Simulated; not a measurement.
# Zn3SeS2: further runs on a relaxed guess, part 4 of 4

Aim: for this structure of Zn3SeS2, compute bands, density of states and charges, tighten the relaxation, test it by its phonons and get its elastic tensor.

DFT PBE, scalar-relativistic, plane waves, PAW. The steps go on from the part before.

### 6 Elastic constants, atoms relaxed

input.yaml reads:

```yaml
crystal:
  lattice:
    - [-1.9587867, 1.9587867, 8.3070959]
    - [1.9587867, -1.9587867, 8.3070959]
    - [1.9587867, 1.9587867, -8.3070959]
  atoms:
    - { symbol: Zn, position: [0.660712, 0.660712, 0.0] }
    - { symbol: Zn, position: [0.0, 0.0, 0.0] }
    - { symbol: Zn, position: [0.339288, 0.339288, 0.0] }
    - { symbol: Se, position: [0.75, 0.25, 0.5] }
    - { symbol: S, position: [0.080347, 0.580347, 0.5] }
    - { symbol: S, position: [0.419653, 0.919653, 0.5] }
basis:
  ecutwfc: 420
kpoints:
  mp_grid: { grid: [10, 10, 10] }
hamiltonian:
  xc: pbe
scf:
  occupations: { method: fixed }
output:
  forces: true
  stress: true
  eigenvalues: true
  polarization: {}
elastic:
  mode: relaxed_ion
  stencil: two_point
```

Command:

```
dft run input.yaml --threads 4 --pin off --max-ram 8192MiB --backend cpu --events-out ev --progress --plain --runs-dir out
```

The program printed:

```text
Warning: RAYON_NUM_THREADS=4 ignored (pool sized by the plan → 4); use --threads N
[... 10 set-up lines as earlier in the session ...]
Crystal: 6 atoms, lattice volume = 127.492 Å³
Basis set: ecut = 420 eV, 2527 PW (Γ), exchange–correlation on 120×120×120 points (8 copies of the dense FFT grid, shifted against one another)
Bands: 39, of which v1, the nominal top of the filled ones, is band 32 counted from 1 (31 counted from 0)
[... 2 set-up lines as earlier in the session ...]
k-points: 102 of 1000 (time reversal used)
[... 10 set-up lines as earlier in the session ...]
SCF iter   1: F=—  HF=-17234.955628 eV  |F-HF|=—  |Δ(HF+E_count)|=         —  Δρ=7.42e-4  dr2=1.18e-3  ethr=1.77e-3  ⟨swp⟩=5.1  Hψ=15086  notcnv=0  defer=483
preconditioner: auto → Resta (q_TF=auto, 2.432 Å⁻¹)  ε∞=6.1  [insulator: Δε(μ)=1.617 eV  Ē_g=10.707 eV  n_scr=34 (ndim 8)  ℏωp=24.2 eV  f_vac=0.062  ε∞_Penn≈6.1]
SCF iter   2: F=—  HF=-17234.955416 eV  |F-HF|=—  |Δ(HF+E_count)|=   2.12e-4  Δρ=4.63e-4  dr2=3.96e-4  ethr=1.84e-6  ⟨swp⟩=2.0  Hψ=8239  notcnv=0  defer=509
SCF iter   3: F=—  HF=-17234.955514 eV  |F-HF|=—  |Δ(HF+E_count)|=   9.79e-5  Δρ=3.29e-4  dr2=7.07e-5  ethr=6.19e-7  ⟨swp⟩=2.0  Hψ=7280  notcnv=0  defer=510
SCF iter   4: F=—  HF=-17234.955458 eV  |F-HF|=—  |Δ(HF+E_count)|=   5.64e-5  Δρ=8.94e-5  dr2=9.63e-6  ethr=1.11e-7  ⟨swp⟩=2.0  Hψ=7076  notcnv=0  defer=251
SCF iter   5: F=—  HF=-17234.955412 eV  |F-HF|=—  |Δ(HF+E_count)|=   4.60e-5  Δρ=4.27e-5  dr2=3.60e-6  ethr=1.50e-8  ⟨swp⟩=2.0  Hψ=7076  notcnv=0  defer=177
SCF iter   6: F=—  HF=-17234.955442 eV  |F-HF|=—  |Δ(HF+E_count)|=   3.02e-5  Δρ=1.95e-5  dr2=8.57e-7  ethr=5.63e-9  ⟨swp⟩=2.0  Hψ=7076  notcnv=0  defer=169
SCF iter   7: F=—  HF=-17234.955443 eV  |F-HF|=—  |Δ(HF+E_count)|=   8.12e-7  Δρ=6.79e-6  dr2=9.94e-8  ethr=1.34e-9  ⟨swp⟩=2.0  Hψ=6566  notcnv=0  defer=169
SCF iter   8: F=—  HF=-17234.955443 eV  |F-HF|=—  |Δ(HF+E_count)|=   1.42e-7  Δρ=1.74e-6  dr2=6.49e-9  ethr=1.55e-10  ⟨swp⟩=2.0  Hψ=7076  notcnv=0  defer=169
SCF iter   9: F=—  HF=-17234.955443 eV  |F-HF|=—  |Δ(HF+E_count)|=   1.06e-8  Δρ=1.21e-6  dr2=1.25e-9  ethr=1.01e-11  ⟨swp⟩=2.0  Hψ=6526  notcnv=0  defer=169
SCF iter  10: F=—  HF=-17234.955443 eV  |F-HF|=—  |Δ(HF+E_count)|=  4.51e-10  Δρ=4.64e-7  dr2=2.55e-10  ethr=1.95e-12  ⟨swp⟩=2.0  Hψ=6315  notcnv=0  defer=169
SCF iter  11: F=—  HF=-17234.955443 eV  |F-HF|=—  |Δ(HF+E_count)|=  1.16e-10  Δρ=1.47e-7  dr2=3.93e-11  ethr=3.99e-13 (applied; sched 1.00e-12)  ⟨swp⟩=2.0  Hψ=6231  notcnv=0  defer=169
SCF iter  12: F=—  HF=-17234.955443 eV  |F-HF|=—  |Δ(HF+E_count)|=  4.00e-11  Δρ=2.96e-8  dr2=1.60e-12  ethr=6.14e-14 (applied; sched 1.00e-12)  ⟨swp⟩=2.0  Hψ=6566  notcnv=0  defer=169
SCF iter  13: F=—  HF=-17234.955443 eV  |F-HF|=—  |Δ(HF+E_count)|=  3.64e-12  Δρ=9.89e-9  dr2=1.05e-13  ethr=2.50e-15 (applied; sched 1.00e-12)  ⟨swp⟩=2.0  Hψ=7075  notcnv=0  defer=169
SCF iter  14: F=-17234.955443 eV  HF=-17234.955443 eV  |F-HF|=0.00e0  |Δ(HF+E_count)|=    0.00e0  Δρ=6.19e-9  dr2=2.84e-14  ethr=1.00e-12  ⟨swp⟩=10.5  Hψ=19923  notcnv=0
SCF 1 converged in 14 iterations: F = -17234.955443 eV  dr2 = 2.84e-14
relax step   1: F+E_penalty+E_count = -17234.95544313 eV  Δ(F+E_penalty+E_count) = +0.000e0 eV  max|allowed force component| = 6.002e-4 eV/Å  Δτ_max = 0.0000 Å  (14 SCF iters, accepted)
[... 2 set-up lines as earlier in the session ...]
iter 1 solved again at ethr=1.82e-7 eV; its pass at ethr=3.10e-3 eV (dr2=1.16e-4 eV) is discarded
SCF iter   1: F=—  HF=-17234.955496 eV  |F-HF|=—  |Δ(HF+E_count)|=         —  Δρ=2.71e-4  dr2=8.49e-5  ethr=1.82e-7  ⟨swp⟩=3.0  Hψ=25247  notcnv=0  defer=499
preconditioner: auto → Resta (q_TF=auto, 2.432 Å⁻¹)  ε∞=6.1  [insulator: Δε(μ)=1.626 eV  Ē_g=10.704 eV  n_scr=34 (ndim 8)  ℏωp=24.2 eV  f_vac=0.059  ε∞_Penn≈6.1]
SCF iter   2: F=—  HF=-17234.955420 eV  |F-HF|=—  |Δ(HF+E_count)|=   7.56e-5  Δρ=1.23e-4  dr2=1.96e-5  ethr=1.33e-7  ⟨swp⟩=2.1  Hψ=6191  notcnv=0  defer=433
SCF iter   3: F=—  HF=-17234.955415 eV  |F-HF|=—  |Δ(HF+E_count)|=   5.26e-6  Δρ=1.95e-5  dr2=5.69e-7  ethr=3.06e-8  ⟨swp⟩=2.0  Hψ=6252  notcnv=0  defer=221
SCF iter   4: F=—  HF=-17234.955443 eV  |F-HF|=—  |Δ(HF+E_count)|=   2.84e-5  Δρ=1.57e-5  dr2=2.41e-7  ethr=8.89e-10  ⟨swp⟩=2.0  Hψ=6265  notcnv=0  defer=172
SCF iter   5: F=—  HF=-17234.955443 eV  |F-HF|=—  |Δ(HF+E_count)|=   9.74e-8  Δρ=2.94e-6  dr2=2.24e-8  ethr=3.77e-10  ⟨swp⟩=2.0  Hψ=6199  notcnv=0  defer=172
SCF iter   6: F=—  HF=-17234.955443 eV  |F-HF|=—  |Δ(HF+E_count)|=   4.28e-9  Δρ=1.11e-6  dr2=4.36e-9  ethr=3.49e-11  ⟨swp⟩=2.0  Hψ=7076  notcnv=0  defer=172
SCF iter   7: F=—  HF=-17234.955443 eV  |F-HF|=—  |Δ(HF+E_count)|=   1.94e-9  Δρ=4.45e-7  dr2=3.58e-10  ethr=6.81e-12  ⟨swp⟩=2.0  Hψ=7076  notcnv=0  defer=172
SCF iter   8: F=—  HF=-17234.955443 eV  |F-HF|=—  |Δ(HF+E_count)|=  5.38e-10  Δρ=1.65e-7  dr2=3.47e-11  ethr=5.60e-13 (applied; sched 1.00e-12)  ⟨swp⟩=2.0  Hψ=7076  notcnv=0  defer=172
SCF iter   9: F=—  HF=-17234.955443 eV  |F-HF|=—  |Δ(HF+E_count)|=  7.64e-11  Δρ=1.83e-7  dr2=2.46e-11  ethr=5.42e-14 (applied; sched 1.00e-12)  ⟨swp⟩=2.0  Hψ=6541  notcnv=0  defer=172
SCF iter  10: F=—  HF=-17234.955443 eV  |F-HF|=—  |Δ(HF+E_count)|=  1.09e-11  Δρ=3.80e-8  dr2=2.38e-12  ethr=3.85e-14 (applied; sched 1.00e-12)  ⟨swp⟩=2.0  Hψ=6260  notcnv=0  defer=172
SCF iter  11: F=—  HF=-17234.955443 eV  |F-HF|=—  |Δ(HF+E_count)|=  3.64e-12  Δρ=1.10e-8  dr2=2.28e-13  ethr=3.72e-15 (applied; sched 1.00e-12)  ⟨swp⟩=2.0  Hψ=6481  notcnv=0  defer=172
SCF iter  12: F=-17234.955443 eV  HF=-17234.955443 eV  |F-HF|=3.64e-12  |Δ(HF+E_count)|=  3.64e-12  Δρ=3.99e-9  dr2=2.16e-14  ethr=1.00e-12  ⟨swp⟩=4.0  Hψ=14125  notcnv=0
SCF 2 converged in 12 iterations: F = -17234.955443 eV  dr2 = 2.16e-14
relax step   2: F+E_penalty+E_count = -17234.95544318 eV  Δ(F+E_penalty+E_count) = -5.511e-8 eV  max|allowed force component| = 1.751e-4 eV/Å  Δτ_max = 0.0001 Å  (12 SCF iters, accepted)
Initial wavefunctions: those handed on with the density
iter 1 solved again at ethr=1.26e-12 eV; its pass at ethr=3.10e-3 eV (dr2=8.06e-10 eV) is discarded
SCF iter   1: F=—  HF=-17234.955493 eV  |F-HF|=—  |Δ(HF+E_count)|=         —  Δρ=1.10e-6  dr2=6.93e-10  ethr=1.26e-12  ⟨swp⟩=3.7  Hψ=17644  notcnv=0  defer=169
preconditioner: auto → Resta (q_TF=auto, 2.432 Å⁻¹)  ε∞=6.1  [insulator: Δε(μ)=1.627 eV  Ē_g=10.703 eV  n_scr=34 (ndim 8)  ℏωp=24.2 eV  f_vac=0.059  ε∞_Penn≈6.1]
SCF iter   2: F=—  HF=-17234.955443 eV  |F-HF|=—  |Δ(HF+E_count)|=   4.99e-5  Δρ=5.76e-7  dr2=2.77e-10  ethr=1.08e-12  ⟨swp⟩=2.9  Hψ=7251  notcnv=0  defer=169
SCF iter   3: F=—  HF=-17234.955443 eV  |F-HF|=—  |Δ(HF+E_count)|=  3.27e-11  Δρ=3.06e-7  dr2=6.90e-11  ethr=4.33e-13 (applied; sched 1.00e-12)  ⟨swp⟩=2.4  Hψ=6340  notcnv=0  defer=169
SCF iter   4: F=—  HF=-17234.955443 eV  |F-HF|=—  |Δ(HF+E_count)|=  3.64e-12  Δρ=1.49e-7  dr2=1.87e-11  ethr=1.08e-13 (applied; sched 1.00e-12)  ⟨swp⟩=2.0  Hψ=6383  notcnv=0  defer=169
SCF iter   5: F=—  HF=-17234.955443 eV  |F-HF|=—  |Δ(HF+E_count)|=  3.64e-12  Δρ=3.41e-8  dr2=2.24e-12  ethr=2.91e-14 (applied; sched 1.00e-12)  ⟨swp⟩=2.0  Hψ=6221  notcnv=0  defer=169
SCF iter   6: F=—  HF=-17234.955443 eV  |F-HF|=—  |Δ(HF+E_count)|=  3.64e-12  Δρ=8.14e-9  dr2=1.66e-13  ethr=3.50e-15 (applied; sched 1.00e-12)  ⟨swp⟩=3.0  Hψ=6554  notcnv=0  defer=169
SCF iter   7: F=-17234.955443 eV  HF=-17234.955443 eV  |F-HF|=0.00e0  |Δ(HF+E_count)|=  3.64e-12  Δρ=6.02e-9  dr2=3.87e-14  ethr=1.00e-12  ⟨swp⟩=4.1  Hψ=14234  notcnv=0
SCF 3 converged in 7 iterations: F = -17234.955443 eV  dr2 = 3.87e-14
relax step   3: F+E_penalty+E_count = -17234.95544318 eV  Δ(F+E_penalty+E_count) = -3.434e-9 eV  max|allowed force component| = 1.419e-5 eV/Å  Δτ_max = 0.0000 Å  (7 SCF iters, accepted)
[... from here on, the SCF cycles and remarks between the steps are left out ...]
relax step   1: F+E_penalty+E_count = -17234.95523770 eV  Δ(F+E_penalty+E_count) = +0.000e0 eV  max|allowed force component| = 1.105e-2 eV/Å  Δτ_max = 0.0000 Å  (15 SCF iters, accepted)
relax step   2: F+E_penalty+E_count = -17234.95525358 eV  Δ(F+E_penalty+E_count) = -1.588e-5 eV  max|allowed force component| = 6.750e-3 eV/Å  Δτ_max = 0.0005 Å  (9 SCF iters, accepted)
relax step   3: F+E_penalty+E_count = -17234.95526280 eV  Δ(F+E_penalty+E_count) = -9.224e-6 eV  max|allowed force component| = 3.228e-3 eV/Å  Δτ_max = 0.0009 Å  (10 SCF iters, accepted)
relax step   4: F+E_penalty+E_count = -17234.95526400 eV  Δ(F+E_penalty+E_count) = -1.196e-6 eV  max|allowed force component| = 1.130e-3 eV/Å  Δτ_max = 0.0004 Å  (10 SCF iters, accepted)
relax step   5: F+E_penalty+E_count = -17234.95526079 eV  Δ(F+E_penalty+E_count) = +3.209e-6 eV  max|allowed force component| = 6.711e-3 eV/Å  Δτ_max = 0.0009 Å  (11 SCF iters, rejected (line search))
relax step   6: F+E_penalty+E_count = -17234.95526410 eV  Δ(F+E_penalty+E_count) = -1.081e-7 eV  max|allowed force component| = 1.407e-5 eV/Å  Δτ_max = 0.0001 Å  (11 SCF iters, accepted)
relax step   1: F+E_penalty+E_count = -17234.95524086 eV  Δ(F+E_penalty+E_count) = +0.000e0 eV  max|allowed force component| = 1.076e-2 eV/Å  Δτ_max = 0.0000 Å  (15 SCF iters, accepted)
relax step   2: F+E_penalty+E_count = -17234.95525600 eV  Δ(F+E_penalty+E_count) = -1.514e-5 eV  max|allowed force component| = 6.556e-3 eV/Å  Δτ_max = 0.0005 Å  (9 SCF iters, accepted)
relax step   3: F+E_penalty+E_count = -17234.95526475 eV  Δ(F+E_penalty+E_count) = -8.742e-6 eV  max|allowed force component| = 3.166e-3 eV/Å  Δτ_max = 0.0009 Å  (10 SCF iters, accepted)
relax step   4: F+E_penalty+E_count = -17234.95526599 eV  Δ(F+E_penalty+E_count) = -1.245e-6 eV  max|allowed force component| = 6.586e-4 eV/Å  Δτ_max = 0.0004 Å  (10 SCF iters, accepted)
relax step   5: F+E_penalty+E_count = -17234.95526603 eV  Δ(F+E_penalty+E_count) = -4.049e-8 eV  max|allowed force component| = 3.158e-5 eV/Å  Δτ_max = 0.0001 Å  (9 SCF iters, accepted)
relax step   1: F+E_penalty+E_count = -17234.95529654 eV  Δ(F+E_penalty+E_count) = +0.000e0 eV  max|allowed force component| = 1.940e-3 eV/Å  Δτ_max = 0.0000 Å  (15 SCF iters, accepted)
relax step   2: F+E_penalty+E_count = -17234.95529703 eV  Δ(F+E_penalty+E_count) = -4.896e-7 eV  max|allowed force component| = 5.236e-4 eV/Å  Δτ_max = 0.0002 Å  (10 SCF iters, accepted)
relax step   3: F+E_penalty+E_count = -17234.95529706 eV  Δ(F+E_penalty+E_count) = -2.986e-8 eV  max|allowed force component| = 6.545e-5 eV/Å  Δτ_max = 0.0001 Å  (9 SCF iters, accepted)
relax step   4: F+E_penalty+E_count = -17234.95529706 eV  Δ(F+E_penalty+E_count) = -4.366e-10 eV  max|allowed force component| = 3.941e-6 eV/Å  Δτ_max = 0.0000 Å  (7 SCF iters, accepted)
relax step   1: F+E_penalty+E_count = -17234.95530710 eV  Δ(F+E_penalty+E_count) = +0.000e0 eV  max|allowed force component| = 1.948e-3 eV/Å  Δτ_max = 0.0000 Å  (15 SCF iters, accepted)
relax step   2: F+E_penalty+E_count = -17234.95530759 eV  Δ(F+E_penalty+E_count) = -4.913e-7 eV  max|allowed force component| = 5.238e-4 eV/Å  Δτ_max = 0.0002 Å  (10 SCF iters, accepted)
relax step   3: F+E_penalty+E_count = -17234.95530762 eV  Δ(F+E_penalty+E_count) = -2.995e-8 eV  max|allowed force component| = 6.457e-5 eV/Å  Δτ_max = 0.0001 Å  (8 SCF iters, accepted)
relax step   4: F+E_penalty+E_count = -17234.95530762 eV  Δ(F+E_penalty+E_count) = -4.293e-10 eV  max|allowed force component| = 4.195e-6 eV/Å  Δτ_max = 0.0000 Å  (6 SCF iters, accepted)
relax step   1: F+E_penalty+E_count = -17234.95535050 eV  Δ(F+E_penalty+E_count) = +0.000e0 eV  max|allowed force component| = 1.106e-2 eV/Å  Δτ_max = 0.0000 Å  (13 SCF iters, accepted)
relax step   2: F+E_penalty+E_count = -17234.95536658 eV  Δ(F+E_penalty+E_count) = -1.608e-5 eV  max|allowed force component| = 6.727e-3 eV/Å  Δτ_max = 0.0008 Å  (10 SCF iters, accepted)
relax step   3: F+E_penalty+E_count = -17234.95537538 eV  Δ(F+E_penalty+E_count) = -8.803e-6 eV  max|allowed force component| = 1.531e-3 eV/Å  Δτ_max = 0.0012 Å  (10 SCF iters, accepted)
relax step   4: F+E_penalty+E_count = -17234.95537696 eV  Δ(F+E_penalty+E_count) = -1.581e-6 eV  max|allowed force component| = 7.986e-4 eV/Å  Δτ_max = 0.0007 Å  (9 SCF iters, accepted)
relax step   5: F+E_penalty+E_count = -17234.95537713 eV  Δ(F+E_penalty+E_count) = -1.631e-7 eV  max|allowed force component| = 2.468e-4 eV/Å  Δτ_max = 0.0003 Å  (9 SCF iters, accepted)
relax step   6: F+E_penalty+E_count = -17234.95537713 eV  Δ(F+E_penalty+E_count) = -6.523e-9 eV  max|allowed force component| = 1.228e-4 eV/Å  Δτ_max = 0.0001 Å  (8 SCF iters, accepted)
relax step   7: F+E_penalty+E_count = -17234.95537714 eV  Δ(F+E_penalty+E_count) = -2.834e-9 eV  max|allowed force component| = 6.197e-6 eV/Å  Δτ_max = 0.0000 Å  (7 SCF iters, accepted)
relax step   1: F+E_penalty+E_count = -17234.95535050 eV  Δ(F+E_penalty+E_count) = +0.000e0 eV  max|allowed force component| = 1.106e-2 eV/Å  Δτ_max = 0.0000 Å  (13 SCF iters, accepted)
relax step   2: F+E_penalty+E_count = -17234.95536658 eV  Δ(F+E_penalty+E_count) = -1.608e-5 eV  max|allowed force component| = 6.727e-3 eV/Å  Δτ_max = 0.0008 Å  (10 SCF iters, accepted)
relax step   3: F+E_penalty+E_count = -17234.95537538 eV  Δ(F+E_penalty+E_count) = -8.803e-6 eV  max|allowed force component| = 1.531e-3 eV/Å  Δτ_max = 0.0012 Å  (10 SCF iters, accepted)
relax step   4: F+E_penalty+E_count = -17234.95537696 eV  Δ(F+E_penalty+E_count) = -1.581e-6 eV  max|allowed force component| = 7.986e-4 eV/Å  Δτ_max = 0.0007 Å  (9 SCF iters, accepted)
relax step   5: F+E_penalty+E_count = -17234.95537713 eV  Δ(F+E_penalty+E_count) = -1.631e-7 eV  max|allowed force component| = 2.468e-4 eV/Å  Δτ_max = 0.0003 Å  (9 SCF iters, accepted)
relax step   6: F+E_penalty+E_count = -17234.95537713 eV  Δ(F+E_penalty+E_count) = -6.530e-9 eV  max|allowed force component| = 1.228e-4 eV/Å  Δτ_max = 0.0001 Å  (8 SCF iters, accepted)
relax step   7: F+E_penalty+E_count = -17234.95537714 eV  Δ(F+E_penalty+E_count) = -2.830e-9 eV  max|allowed force component| = 6.198e-6 eV/Å  Δτ_max = 0.0000 Å  (7 SCF iters, accepted)
iter 1 solved again at ethr=1.00e-12 eV; its pass at ethr=3.10e-3 eV (dr2=2.12e-10 eV) is discarded
SCF iter   1: F=—  HF=-17234.955427 eV  |F-HF|=—  |Δ(HF+E_count)|=         —  Δρ=5.03e-7  dr2=2.03e-10  ethr=1.00e-12  ⟨swp⟩=2.1  Hψ=40543  notcnv=0  defer=446
SCF iter   2: F=—  HF=-17234.955377 eV  |F-HF|=—  |Δ(HF+E_count)|=   4.99e-5  Δρ=2.50e-7  dr2=6.17e-11  ethr=3.18e-13 (applied; sched 1.00e-12)  ⟨swp⟩=3.0  Hψ=25599  notcnv=0  defer=446
SCF iter   3: F=—  HF=-17234.955377 eV  |F-HF|=—  |Δ(HF+E_count)|=  3.64e-12  Δρ=1.63e-7  dr2=2.36e-11  ethr=9.64e-14 (applied; sched 1.00e-12)  ⟨swp⟩=1.0  Hψ=10553  notcnv=0  defer=446
SCF iter   4: F=—  HF=-17234.955377 eV  |F-HF|=—  |Δ(HF+E_count)|=  3.64e-12  Δρ=1.21e-7  dr2=1.24e-11  ethr=3.69e-14 (applied; sched 1.00e-12)  ⟨swp⟩=1.0  Hψ=10552  notcnv=0  defer=446
SCF iter   5: F=—  HF=-17234.955377 eV  |F-HF|=—  |Δ(HF+E_count)|=  7.28e-12  Δρ=7.16e-8  dr2=3.91e-12  ethr=1.93e-14 (applied; sched 1.00e-12)  ⟨swp⟩=1.1  Hψ=10591  notcnv=0  defer=446
SCF iter   6: F=—  HF=-17234.955377 eV  |F-HF|=—  |Δ(HF+E_count)|=    0.00e0  Δρ=4.28e-8  dr2=1.48e-12  ethr=6.12e-15 (applied; sched 1.00e-12)  ⟨swp⟩=1.0  Hψ=10552  notcnv=0  defer=446
SCF iter   7: F=-17234.955377 eV  HF=-17234.955377 eV  |F-HF|=0.00e0  |Δ(HF+E_count)|=    0.00e0  Δρ=2.62e-9  dr2=7.18e-15  ethr=1.00e-12  ⟨swp⟩=3.0  Hψ=48201  notcnv=0
SCF 43 converged in 7 iterations: F = -17234.955377 eV  dr2 = 7.18e-15
NSCF: frozen V_eff on 284 k-points
Basis set: ecut = 420 eV, 2531 PW (Γ), exchange–correlation on 120×120×120 points (8 copies of the dense FFT grid, shifted against one another)
iter 1 solved again at ethr=2.32e-6 eV; its pass at ethr=3.10e-3 eV (dr2=1.48e-3 eV) is discarded
SCF iter   1: F=—  HF=-17234.956067 eV  |F-HF|=—  |Δ(HF+E_count)|=         —  Δρ=2.12e-3  dr2=1.45e-3  ethr=2.32e-6  ⟨swp⟩=2.0  Hψ=38816  notcnv=0  defer=830
SCF iter   2: F=—  HF=-17234.955591 eV  |F-HF|=—  |Δ(HF+E_count)|=   4.76e-4  Δρ=1.09e-3  dr2=4.03e-4  ethr=2.27e-6  ⟨swp⟩=2.0  Hψ=8365  notcnv=0  defer=852
SCF iter   3: F=—  HF=-17234.955433 eV  |F-HF|=—  |Δ(HF+E_count)|=   1.59e-4  Δρ=3.98e-5  dr2=1.29e-6  ethr=6.29e-7  ⟨swp⟩=2.0  Hψ=11517  notcnv=0  defer=838
SCF iter   4: F=—  HF=-17234.955414 eV  |F-HF|=—  |Δ(HF+E_count)|=   1.84e-5  Δρ=9.60e-6  dr2=8.02e-8  ethr=2.01e-9  ⟨swp⟩=2.0  Hψ=11805  notcnv=0  defer=272
SCF iter   5: F=—  HF=-17234.955414 eV  |F-HF|=—  |Δ(HF+E_count)|=   9.63e-8  Δρ=8.95e-6  dr2=5.81e-8  ethr=1.25e-10  ⟨swp⟩=2.0  Hψ=11039  notcnv=0  defer=272
SCF iter   6: F=—  HF=-17234.955414 eV  |F-HF|=—  |Δ(HF+E_count)|=   3.24e-8  Δρ=2.08e-6  dr2=3.30e-9  ethr=9.08e-11  ⟨swp⟩=2.0  Hψ=10498  notcnv=0  defer=272
SCF iter   7: F=—  HF=-17234.955414 eV  |F-HF|=—  |Δ(HF+E_count)|=  5.24e-10  Δρ=3.39e-7  dr2=1.38e-10  ethr=5.16e-12  ⟨swp⟩=2.0  Hψ=10646  notcnv=0  defer=272
SCF iter   8: F=—  HF=-17234.955414 eV  |F-HF|=—  |Δ(HF+E_count)|=  2.11e-10  Δρ=1.15e-7  dr2=1.63e-11  ethr=2.16e-13 (applied; sched 1.00e-12)  ⟨swp⟩=2.0  Hψ=11877  notcnv=0  defer=272
SCF iter   9: F=—  HF=-17234.955414 eV  |F-HF|=—  |Δ(HF+E_count)|=  3.64e-12  Δρ=6.44e-8  dr2=3.50e-12  ethr=2.55e-14 (applied; sched 1.00e-12)  ⟨swp⟩=2.0  Hψ=11877  notcnv=0  defer=272
SCF iter  10: F=—  HF=-17234.955414 eV  |F-HF|=—  |Δ(HF+E_count)|=  3.64e-12  Δρ=3.82e-8  dr2=1.17e-12  ethr=5.46e-15 (applied; sched 1.00e-12)  ⟨swp⟩=2.0  Hψ=10528  notcnv=0  defer=272
SCF iter  11: F=-17234.955414 eV  HF=-17234.955414 eV  |F-HF|=3.64e-12  |Δ(HF+E_count)|=    0.00e0  Δρ=9.42e-9  dr2=7.90e-14  ethr=1.00e-12  ⟨swp⟩=3.0  Hψ=28414  notcnv=0
SCF 44 converged in 11 iterations: F = -17234.955414 eV  dr2 = 7.90e-14
relax step   1: F+E_penalty+E_count = -17234.95541439 eV  Δ(F+E_penalty+E_count) = +0.000e0 eV  max|allowed force component| = 1.453e-5 eV/Å  Δτ_max = 0.0000 Å  (11 SCF iters, accepted)
iter 1 solved again at ethr=1.00e-12 eV; its pass at ethr=3.10e-3 eV (dr2=2.12e-10 eV) is discarded
SCF iter   1: F=—  HF=-17234.955464 eV  |F-HF|=—  |Δ(HF+E_count)|=         —  Δρ=5.02e-7  dr2=2.03e-10  ethr=1.00e-12  ⟨swp⟩=2.3  Hψ=24907  notcnv=0  defer=269
preconditioner: auto → Resta (q_TF=auto, 2.432 Å⁻¹)  ε∞=6.1  [insulator: Δε(μ)=1.624 eV  Ē_g=10.703 eV  n_scr=34 (ndim 8)  ℏωp=24.2 eV  f_vac=0.059  ε∞_Penn≈6.1]
SCF iter   2: F=—  HF=-17234.955414 eV  |F-HF|=—  |Δ(HF+E_count)|=   4.99e-5  Δρ=2.51e-7  dr2=6.20e-11  ethr=3.16e-13 (applied; sched 1.00e-12)  ⟨swp⟩=3.0  Hψ=15606  notcnv=0  defer=269
SCF iter   3: F=—  HF=-17234.955414 eV  |F-HF|=—  |Δ(HF+E_count)|=  1.09e-11  Δρ=1.64e-7  dr2=2.38e-11  ethr=9.69e-14 (applied; sched 1.00e-12)  ⟨swp⟩=1.0  Hψ=6404  notcnv=0  defer=269
SCF iter   4: F=—  HF=-17234.955414 eV  |F-HF|=—  |Δ(HF+E_count)|=    0.00e0  Δρ=1.20e-7  dr2=1.22e-11  ethr=3.72e-14 (applied; sched 1.00e-12)  ⟨swp⟩=1.0  Hψ=6403  notcnv=0  defer=269
SCF iter   5: F=—  HF=-17234.955414 eV  |F-HF|=—  |Δ(HF+E_count)|=    0.00e0  Δρ=7.34e-8  dr2=4.15e-12  ethr=1.91e-14 (applied; sched 1.00e-12)  ⟨swp⟩=1.1  Hψ=6413  notcnv=0  defer=269
Step cancelled. What follows is not a result of the run: it is the report of the last solve that finished, which converged after 11 SCF iterations.
Free energy (F): -17234.955414 eV
Harris-Foulkes:  -17234.955414 eV  (|F-HF|=3.64e-12)
Internal energy: -17234.955414 eV  (E = F + TS)
E sigma→0 (E₀):  -17234.955414 eV
Fermi energy:    5.890864 eV
--- Per-component energies (eV) ---
  E_band       = -389.048645
  E_kinetic    = 724.844475
  E_local      = -8868.017111  (includes V_loc(G=0)·N_el)
  E_nonlocal   = 1304.457212
  E_hartree    = 3930.965905
  E_xc         = -709.218121
  E_vxc        = -427.941815  (∫ρ·V_xc dr)
  E_paw        = -8597.225288  (= ΣΔE_a)
  E_vpaw       = -984.321627  (= ΣTr[D̂ρ^β])
  E_aug_tail   = -0.001586  (compensation charges beyond the density's cutoff)
  E_ewald      = -5020.760900
  E_smearing   = -0.000000  (= −TS)
  E_closure    = 0.000000  (closes the sum)
  Σ components = -17234.955414   (vs F -17234.955414, Δ=0.00e0)
--- Forces (eV/Å), atoms counted from 1 ---
  atom   1  Zn     0.00000000     0.00000000     0.00001453
  atom   2  Zn     0.00000000     0.00000000     0.00000000
  atom   3  Zn     0.00000000     0.00000000    -0.00001453
  atom   4  Se     0.00000000     0.00000000     0.00000000
  atom   5  S      0.00000000     0.00000000    -0.00001062
  atom   6  S      0.00000000     0.00000000     0.00001062
  max |Σ_I F_I| component: 0.00e0 eV/Å
End of that report.
Error: SIGTERM received: cancelled by the caller after 5 completed SCF iterations
```

Wall time 22 min (4 threads of Arm Neoverse V2, shared host).

Time ran out before the run ended; nothing from it is used below.

### 7 What came out

What follows sums up all 4 parts.

| quantity | value |
| --- | --- |
| gap | 1.63 eV, direct on the path |
| Bader charges | Zn +0.82 to +0.89, Se -0.75, S -0.89 e |

What this shows: The gap is 1.63 eV, with the valence top at Γ and the conduction bottom at Γ on the path. Of the projected weight, the top eV of the valence band is Se 4p (48 %) and S 3p (43 %), and the lowest eV of the conduction band Zn 4s (58 %) and S 3s (17 %). Bader charges reach 0.9 e, yet ELF peaks on the S–Zn line (0.90): the bond is polar, with a covalent part.
